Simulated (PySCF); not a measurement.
# C4H5BCl2: core binding energies at several levels of theory, part 2 of 4

PySCF 2.14.0. Atoms count from 0. The steps go on from the part before.

## (5) Core holes by ΔSCF: PBE0, X2C

The job: settings as JSON, then the geometry in Å.

```
{"job": {"kind": "xps", "xc": "PBE0"}, "charge": 0, "multiplicity": 1}
C     -1.599010     0.191413     0.896844
C     -0.376603    -0.618262     0.872058
C      0.333110    -1.650604     0.580932
C      1.096906    -0.532731     1.286688
B      2.054208     0.385897     0.502645
Cl     3.422402     1.154633     1.290330
Cl     1.788682     0.714526    -1.206464
H     -2.439585    -0.336958     0.425452
H     -1.873144     0.447368     1.932624
H     -1.429893     1.140079     0.362370
H      0.471989    -2.634362     0.143534
H      1.329938    -0.669908     2.355823
```

Level: delta-SCF UKS PBE0, pcX-2 on the ionised atom, pcseg-1 elsewhere, spin-free X2C.

What it wrote:

```text
ground state, core basis on atom 0 (C), 162 functions
  cycle   1  E = -1102.65874751  |g| = 3.45e-01
  cycle   2  E = -1102.66080358  |g| = 3.48e-01
  cycle   3  E = -1102.69274343  |g| = 4.94e-02
  cycle   4  E = -1102.69335306  |g| = 2.15e-02
  cycle   5  E = -1102.69347328  |g| = 5.71e-03
  cycle   6  E = -1102.69348140  |g| = 1.35e-03
  cycle   7  E = -1102.69348070  |g| = 4.22e-04
  E(ground) = -1102.69413146 Eh
hole in C 1s of atom 0
  cycle   1  E = -1091.44542942  |g| = 1.51e+00
  cycle   2  E = -1090.98376819  |g| = 1.65e+00
  cycle   3  E = -1091.90526302  |g| = 4.32e-01
  cycle   4  E = -1091.94786346  |g| = 3.14e-01
  cycle   5  E = -1091.99586357  |g| = 2.92e-02
  cycle   6  E = -1091.99617172  |g| = 1.46e-02
  cycle   7  E = -1091.99628263  |g| = 2.75e-03
  cycle   8  E = -1091.99628871  |g| = 1.82e-03
  cycle   9  E = -1091.99629073  |g| = 6.12e-04
  cycle  10  E = -1091.99629217  |g| = 2.62e-04
  E(ion) = -1091.99696456 Eh   <S^2> = 0.7625   hole on atom = 1.000   binding energy = 291.085 eV
ground state, core basis on atom 1 (C), 162 functions
  cycle   1  E = -1102.69779939  |g| = 6.03e-02
  cycle   2  E = -1102.69773345  |g| = 2.55e-02
  cycle   3  E = -1102.69770422  |g| = 2.76e-02
  cycle   4  E = -1102.69787964  |g| = 5.21e-03
  cycle   5  E = -1102.69788892  |g| = 2.70e-04
  E(ground) = -1102.69856470 Eh
hole in C 1s of atom 1
  cycle   1  E = -1091.43163212  |g| = 1.53e+00
  cycle   2  E = -1089.84979417  |g| = 2.22e+00
  cycle   3  E = -1091.88403173  |g| = 4.37e-01
  cycle   4  E = -1091.97571050  |g| = 2.50e-01
  cycle   5  E = -1092.00339924  |g| = 1.14e-01
  cycle   6  E = -1092.00933042  |g| = 1.77e-02
  cycle   7  E = -1092.00957785  |g| = 8.51e-03
  cycle   8  E = -1092.00970426  |g| = 4.66e-03
  cycle   9  E = -1092.00978854  |g| = 2.95e-03
  cycle  10  E = -1092.00982576  |g| = 1.67e-03
  cycle  11  E = -1092.00982970  |g| = 6.41e-04
  cycle  12  E = -1092.00982966  |g| = 2.06e-04
  E(ion) = -1092.01054203 Eh   <S^2> = 0.7990   hole on atom = 1.000   binding energy = 290.836 eV
ground state, core basis on atom 2 (C), 162 functions
  cycle   1  E = -1102.69659075  |g| = 6.18e-02
  cycle   2  E = -1102.69626933  |g| = 4.30e-02
  cycle   3  E = -1102.69638520  |g| = 3.69e-02
  cycle   4  E = -1102.69672026  |g| = 1.12e-03
  cycle   5  E = -1102.69672089  |g| = 2.65e-04
  E(ground) = -1102.69743256 Eh
hole in C 1s of atom 2
  cycle   1  E = -1091.44365114  |g| = 1.52e+00
  cycle   2  E = -1090.67975695  |g| = 1.87e+00
  cycle   3  E = -1091.96258033  |g| = 3.62e-01
  cycle   4  E = -1092.01252997  |g| = 1.58e-01
  cycle   5  E = -1092.02383198  |g| = 4.39e-02
  cycle   6  E = -1092.02490702  |g| = 1.16e-02
  cycle   7  E = -1092.02500184  |g| = 4.33e-03
  cycle   8  E = -1092.02504404  |g| = 2.32e-03
  cycle   9  E = -1092.02505948  |g| = 1.40e-03
  cycle  10  E = -1092.02506474  |g| = 6.43e-04
  cycle  11  E = -1092.02506404  |g| = 2.25e-04
  E(ion) = -1092.02580922 Eh   <S^2> = 0.7823   hole on atom = 1.000   binding energy = 290.390 eV
ground state, core basis on atom 3 (C), 162 functions
  cycle   1  E = -1102.69508954  |g| = 5.91e-02
  cycle   2  E = -1102.69502359  |g| = 2.27e-02
  cycle   3  E = -1102.69496685  |g| = 2.72e-02
  cycle   4  E = -1102.69514636  |g| = 3.82e-03
  cycle   5  E = -1102.69515151  |g| = 3.55e-04
  E(ground) = -1102.69597089 Eh
hole in C 1s of atom 3
  cycle   1  E = -1091.45489584  |g| = 1.52e+00
  cycle   2  E = -1090.77073883  |g| = 1.84e+00
  cycle   3  E = -1091.97438989  |g| = 3.33e-01
  cycle   4  E = -1092.01370177  |g| = 1.55e-01
  cycle   5  E = -1092.02645372  |g| = 3.53e-02
  cycle   6  E = -1092.02705390  |g| = 9.15e-03
  cycle   7  E = -1092.02709728  |g| = 3.54e-03
  cycle   8  E = -1092.02710356  |g| = 2.11e-03
  cycle   9  E = -1092.02710683  |g| = 6.32e-04
  cycle  10  E = -1092.02710643  |g| = 2.02e-04
  E(ion) = -1092.02794668 Eh   <S^2> = 0.7645   hole on atom = 1.000   binding energy = 290.292 eV
ground state, core basis on atom 4 (B), 162 functions
  cycle   1  E = -1102.69203099  |g| = 5.24e-02
  cycle   2  E = -1102.69188916  |g| = 3.68e-02
  cycle   3  E = -1102.69218948  |g| = 1.66e-02
  cycle   4  E = -1102.69226433  |g| = 3.29e-03
  cycle   5  E = -1102.69226817  |g| = 2.38e-04
  E(ground) = -1102.69269341 Eh
hole in B 1s of atom 4
  cycle   1  E = -1095.01141928  |g| = 1.18e+00
  cycle   2  E = -1093.00570121  |g| = 2.13e+00
  cycle   3  E = -1095.30194686  |g| = 4.77e-01
  cycle   4  E = -1095.42102162  |g| = 1.99e-01
  cycle   5  E = -1095.44063227  |g| = 7.20e-02
  cycle   6  E = -1095.44340777  |g| = 2.40e-02
  cycle   7  E = -1095.44376720  |g| = 6.67e-03
  cycle   8  E = -1095.44380560  |g| = 3.37e-03
  cycle   9  E = -1095.44382064  |g| = 1.89e-03
  cycle  10  E = -1095.44382809  |g| = 1.22e-03
  cycle  11  E = -1095.44382976  |g| = 4.85e-04
  E(ion) = -1095.44423400 Eh   <S^2> = 0.7834   hole on atom = 1.000   binding energy = 197.241 eV
ground state, core basis on atom 5 (Cl), 173 functions
  cycle   1  E = -1102.87989502  |g| = 3.24e-01
  cycle   2  E = -1102.88002801  |g| = 3.05e-02
  cycle   3  E = -1102.88004382  |g| = 1.72e-02
  cycle   4  E = -1102.88008356  |g| = 3.88e-03
  cycle   5  E = -1102.88008697  |g| = 6.98e-04
  cycle   6  E = -1102.88008670  |g| = 2.37e-04
  E(ground) = -1102.88074510 Eh
hole in Cl 1s of atom 5
  cycle   1  E = -997.79058070  |g| = 5.51e+00
  cycle   2  E = -998.25787841  |g| = 2.08e+00
  cycle   3  E = -998.77273279  |g| = 7.29e-01
  cycle   4  E = -998.99307309  |g| = 2.81e-01
  cycle   5  E = -999.03445706  |g| = 9.97e-02
  cycle   6  E = -999.03920194  |g| = 1.64e-02
  cycle   7  E = -999.03933519  |g| = 5.87e-03
  cycle   8  E = -999.03935098  |g| = 1.92e-03
  cycle   9  E = -999.03935391  |g| = 3.26e-04
  E(ion) = -999.04001553 Eh   <S^2> = 0.7512   hole on atom = 1.000   binding energy = 2825.650 eV
hole in Cl 2p of atom 5
  cycle   1  E = -1094.84140393  |g| = 1.66e+00
  cycle   2  E = -1094.87155816  |g| = 1.18e+00
  cycle   3  E = -1095.24868990  |g| = 2.97e-01
  cycle   4  E = -1095.29419531  |g| = 1.30e-01
  cycle   5  E = -1095.30326585  |g| = 3.25e-02
  cycle   6  E = -1095.30373195  |g| = 7.99e-03
  cycle   7  E = -1095.30376296  |g| = 2.14e-03
  cycle   8  E = -1095.30376474  |g| = 8.82e-04
  cycle   9  E = -1095.30376561  |g| = 3.64e-04
  E(ion) = -1095.30440674 Eh   <S^2> = 0.7522   hole on atom = 1.001   binding energy = 206.163 eV
  2p3/2 = 205.527 eV   2p1/2 = 207.173 eV
```

Wall time 2.2 min (1 thread of Arm Neoverse N1, shared host); peak memory 0.85 GiB.

Binding energies by hole, beside the orbital energy of the ground state; the difference holds orbital relaxation and, for a density functional, its self-interaction error:

| hole | stands for | environment | ΔSCF (eV; 2p as the shell's mean) | −ε (eV) | ⟨S²⟩ |
| --- | --- | --- | --- | --- | --- |
| C1s on C0 | C0 | allylic methyl carbon | 291.08 | 279.1 | 0.763 |
| C1s on C1 | C1 | fully substituted alkene carbon | 290.84 | 279.6 | 0.799 |
| C1s on C2 | C2 | alkene CH | 290.39 | 279.2 | 0.782 |
| C1s on C3 | C3 | three-membered-ring carbon | 290.29 | 278.9 | 0.765 |
| B1s on B4 | B4 | boron bonded to C, 2 Cl | 197.24 | 186.9 | 0.783 |
| Cl1s on Cl5 | Cl5, Cl6 | chlorine bonded to B | 2825.65 | 2777.1 | 0.751 |
| Cl2p on Cl5 | Cl5, Cl6 | chlorine bonded to B | 206.08 | 197.6 | 0.752 |

Each hole run stands for the others of its class of like atoms.

With the spin-orbit splitting: Cl5 2p3/2 205.53, 2p1/2 207.17 eV. The table gives each 2p level as the mean over the whole 2p shell (two parts 2p3/2, one part 2p1/2), which differs a little from the single hole in the log.

## (6) Core-electron binding energies: PBE, X2C

Same as in step 5 but for these lines:

```diff
@@ -1,2 +1,2 @@
-{"job": {"kind": "xps", "xc": "PBE0"}, "charge": 0, "multiplicity": 1}
+{"job": {"kind": "xps", "xc": "PBE"}, "charge": 0, "multiplicity": 1}
 C     -1.599010     0.191413     0.896844
```

Method: delta-SCF UKS PBE, pcX-2 on the ionised atom, pcseg-1 elsewhere, spin-free X2C.

What it wrote:

```text
ground state, core basis on atom 0 (C), 162 functions
  cycle   1  E = -1102.54589468  |g| = 4.58e-01
  cycle   2  E = -1102.49549472  |g| = 6.31e-01
  cycle   3  E = -1102.60347840  |g| = 8.79e-02
  cycle   4  E = -1102.60552095  |g| = 3.64e-02
  cycle   5  E = -1102.60574434  |g| = 2.17e-02
  cycle   6  E = -1102.60586173  |g| = 5.66e-03
  cycle   7  E = -1102.60587010  |g| = 1.32e-03
  cycle   8  E = -1102.60586879  |g| = 3.49e-04
  E(ground) = -1102.60668283 Eh
hole in C 1s of atom 0
  cycle   1  E = -1091.37038705  |g| = 1.52e+00
  cycle   2  E = -1088.56213401  |g| = 2.69e+00
  cycle   3  E = -1091.61046141  |g| = 7.05e-01
  cycle   4  E = -1091.65580708  |g| = 7.25e-01
  cycle   5  E = -1091.90984285  |g| = 1.50e-01
  cycle   6  E = -1091.92032651  |g| = 7.37e-02
  cycle   7  E = -1091.92334905  |g| = 1.98e-02
  cycle   8  E = -1091.92358944  |g| = 4.27e-03
  cycle   9  E = -1091.92359948  |g| = 9.10e-04
  cycle  10  E = -1091.92359939  |g| = 6.57e-04
  cycle  11  E = -1091.92360080  |g| = 2.53e-04
  E(ion) = -1091.92444342 Eh   <S^2> = 0.7602   hole on atom = 1.000   binding energy = 290.679 eV
ground state, core basis on atom 1 (C), 162 functions
  cycle   1  E = -1102.60940910  |g| = 7.50e-02
  cycle   2  E = -1102.60890936  |g| = 4.98e-02
  cycle   3  E = -1102.60833072  |g| = 6.89e-02
  cycle   4  E = -1102.60948451  |g| = 1.36e-02
  cycle   5  E = -1102.60953205  |g| = 8.63e-04
  cycle   6  E = -1102.60953521  |g| = 2.71e-04
  E(ground) = -1102.61037726 Eh
hole in C 1s of atom 1
  cycle   1  E = -1091.35935308  |g| = 1.54e+00
  cycle   2  E = -1087.66484263  |g| = 2.83e+00
  cycle   3  E = -1091.49071403  |g| = 7.87e-01
  cycle   4  E = -1091.72310988  |g| = 6.60e-01
  cycle   5  E = -1091.89219125  |g| = 2.98e-01
  cycle   6  E = -1091.93487745  |g| = 6.80e-02
  cycle   7  E = -1091.93702169  |g| = 2.92e-02
  cycle   8  E = -1091.93757157  |g| = 8.32e-03
  cycle   9  E = -1091.93761577  |g| = 2.44e-03
  cycle  10  E = -1091.93762055  |g| = 1.23e-03
  cycle  11  E = -1091.93762275  |g| = 9.81e-04
  cycle  12  E = -1091.93762384  |g| = 4.07e-04
  E(ion) = -1091.93850519 Eh   <S^2> = 0.7800   hole on atom = 1.000   binding energy = 290.396 eV
ground state, core basis on atom 2 (C), 162 functions
  cycle   1  E = -1102.60848054  |g| = 7.64e-02
  cycle   2  E = -1102.60727079  |g| = 7.36e-02
  cycle   3  E = -1102.60724600  |g| = 7.39e-02
  cycle   4  E = -1102.60864963  |g| = 4.84e-03
  cycle   5  E = -1102.60865749  |g| = 7.79e-04
  cycle   6  E = -1102.60865771  |g| = 1.98e-04
  E(ground) = -1102.60956553 Eh
hole in C 1s of atom 2
  cycle   1  E = -1091.37128728  |g| = 1.53e+00
  cycle   2  E = -1087.84806968  |g| = 2.73e+00
  cycle   3  E = -1091.45363859  |g| = 8.49e-01
  cycle   4  E = -1091.79153370  |g| = 5.92e-01
  cycle   5  E = -1091.91631001  |g| = 2.69e-01
  cycle   6  E = -1091.95096172  |g| = 5.94e-02
  cycle   7  E = -1091.95252429  |g| = 2.96e-02
  cycle   8  E = -1091.95307669  |g| = 6.62e-03
  cycle   9  E = -1091.95309538  |g| = 3.67e-03
  cycle  10  E = -1091.95310403  |g| = 1.02e-03
  cycle  11  E = -1091.95310490  |g| = 3.83e-04
  E(ion) = -1091.95404617 Eh   <S^2> = 0.7721   hole on atom = 1.000   binding energy = 289.951 eV
ground state, core basis on atom 3 (C), 162 functions
  cycle   1  E = -1102.60679773  |g| = 7.33e-02
  cycle   2  E = -1102.60658392  |g| = 3.38e-02
  cycle   3  E = -1102.60612367  |g| = 5.37e-02
  cycle   4  E = -1102.60683451  |g| = 1.20e-02
  cycle   5  E = -1102.60687281  |g| = 1.12e-03
  cycle   6  E = -1102.60687147  |g| = 3.24e-04
  E(ground) = -1102.60792074 Eh
hole in C 1s of atom 3
  cycle   1  E = -1091.38034728  |g| = 1.53e+00
  cycle   2  E = -1089.79815294  |g| = 2.37e+00
  cycle   3  E = -1091.84108419  |g| = 4.65e-01
  cycle   4  E = -1091.87725984  |g| = 3.69e-01
  cycle   5  E = -1091.95104258  |g| = 8.36e-02
  cycle   6  E = -1091.95403065  |g| = 3.21e-02
  cycle   7  E = -1091.95449164  |g| = 1.30e-02
  cycle   8  E = -1091.95457396  |g| = 3.93e-03
  cycle   9  E = -1091.95457981  |g| = 7.28e-04
  cycle  10  E = -1091.95458199  |g| = 2.98e-04
  E(ion) = -1091.95564905 Eh   <S^2> = 0.7618   hole on atom = 1.000   binding energy = 289.863 eV
ground state, core basis on atom 4 (B), 162 functions
  cycle   1  E = -1102.60360217  |g| = 6.28e-02
  cycle   2  E = -1102.60297063  |g| = 5.62e-02
  cycle   3  E = -1102.60358246  |g| = 3.24e-02
  cycle   4  E = -1102.60386899  |g| = 8.06e-03
  cycle   5  E = -1102.60388474  |g| = 1.10e-03
  cycle   6  E = -1102.60388238  |g| = 5.65e-04
  cycle   7  E = -1102.60388316  |g| = 9.31e-05
  E(ground) = -1102.60440920 Eh
hole in B 1s of atom 4
  cycle   1  E = -1094.94245353  |g| = 1.19e+00
  cycle   2  E = -1092.08971172  |g| = 2.54e+00
  cycle   3  E = -1095.23871474  |g| = 4.78e-01
  cycle   4  E = -1095.26929602  |g| = 4.09e-01
  cycle   5  E = -1095.36090025  |g| = 1.75e-01
  cycle   6  E = -1095.38043621  |g| = 4.17e-02
  cycle   7  E = -1095.38131409  |g| = 1.61e-02
  cycle   8  E = -1095.38143892  |g| = 6.10e-03
  cycle   9  E = -1095.38145550  |g| = 2.48e-03
  cycle  10  E = -1095.38145850  |g| = 6.09e-04
  cycle  11  E = -1095.38145882  |g| = 2.24e-04
  E(ion) = -1095.38195496 Eh   <S^2> = 0.7791   hole on atom = 1.000   binding energy = 196.533 eV
ground state, core basis on atom 5 (Cl), 173 functions
  cycle   1  E = -1102.79356913  |g| = 4.14e-01
  cycle   2  E = -1102.79368508  |g| = 4.83e-02
  cycle   3  E = -1102.79355992  |g| = 4.00e-02
  cycle   4  E = -1102.79382092  |g| = 1.45e-02
  cycle   5  E = -1102.79387990  |g| = 3.71e-03
  cycle   6  E = -1102.79388399  |g| = 1.44e-03
  cycle   7  E = -1102.79388349  |g| = 3.23e-04
  E(ground) = -1102.79474564 Eh
hole in Cl 1s of atom 5
  cycle   1  E = -997.75020299  |g| = 5.56e+00
  cycle   2  E = -996.05455529  |g| = 2.91e+00
  cycle   3  E = -980.17285844  |g| = 3.71e+00
  cycle   4  E = -998.90539449  |g| = 3.96e-01
  cycle   5  E = -998.77536411  |g| = 6.34e-01
  cycle   6  E = -998.99674642  |g| = 1.55e-01
  cycle   7  E = -999.00637195  |g| = 8.01e-02
  cycle   8  E = -999.00931170  |g| = 2.90e-02
  cycle   9  E = -999.00976336  |g| = 8.79e-03
  cycle  10  E = -999.00980139  |g| = 2.42e-03
  cycle  11  E = -999.00980245  |g| = 8.21e-04
  cycle  12  E = -999.00980400  |g| = 3.19e-04
  E(ion) = -999.01067188 Eh   <S^2> = 0.7509   hole on atom = 1.000   binding energy = 2824.108 eV
hole in Cl 2p of atom 5
  cycle   1  E = -1094.76875499  |g| = 1.67e+00
  cycle   2  E = -1092.74436125  |g| = 2.11e+00
  cycle   3  E = -1094.68090551  |g| = 9.29e-01
  cycle   4  E = -1095.20788248  |g| = 2.16e-01
  cycle   5  E = -1095.21913968  |g| = 1.82e-01
  cycle   6  E = -1095.23132876  |g| = 9.14e-02
  cycle   7  E = -1095.23516861  |g| = 3.31e-02
  cycle   8  E = -1095.23570211  |g| = 8.23e-03
  cycle   9  E = -1095.23573775  |g| = 3.23e-03
  cycle  10  E = -1095.23574187  |g| = 6.20e-04
  cycle  11  E = -1095.23574239  |g| = 3.02e-04
  E(ion) = -1095.23658449 Eh   <S^2> = 0.7513   hole on atom = 1.001   binding energy = 205.668 eV
  2p3/2 = 205.009 eV   2p1/2 = 206.669 eV
```

Wall time 59 s (1 thread of Arm Neoverse N1, shared host); peak memory 0.7 GiB.

Binding energies by hole, beside the orbital energy of the ground state; the difference holds orbital relaxation and, for a density functional, its self-interaction error:

| hole | stands for | environment | ΔSCF (eV; 2p as the shell's mean) | −ε (eV) | ⟨S²⟩ |
| --- | --- | --- | --- | --- | --- |
| C1s on C0 | C0 | allylic methyl carbon | 290.68 | 269.9 | 0.760 |
| C1s on C1 | C1 | fully substituted alkene carbon | 290.40 | 270.2 | 0.780 |
| C1s on C2 | C2 | alkene CH | 289.95 | 269.9 | 0.772 |
| C1s on C3 | C3 | three-membered-ring carbon | 289.86 | 269.6 | 0.762 |
| B1s on B4 | B4 | boron bonded to C, 2 Cl | 196.53 | 179.1 | 0.779 |
| Cl1s on Cl5 | Cl5, Cl6 | chlorine bonded to B | 2824.11 | 2748.5 | 0.751 |
| Cl2p on Cl5 | Cl5, Cl6 | chlorine bonded to B | 205.56 | 190.2 | 0.751 |

Each hole run stands for the others of its class of like atoms.

With the spin-orbit splitting: Cl5 2p3/2 205.01, 2p1/2 206.67 eV. The table gives each 2p level as the mean over the whole 2p shell (two parts 2p3/2, one part 2p1/2), which differs a little from the single hole in the log.

(Continued in part 3 of 4.)
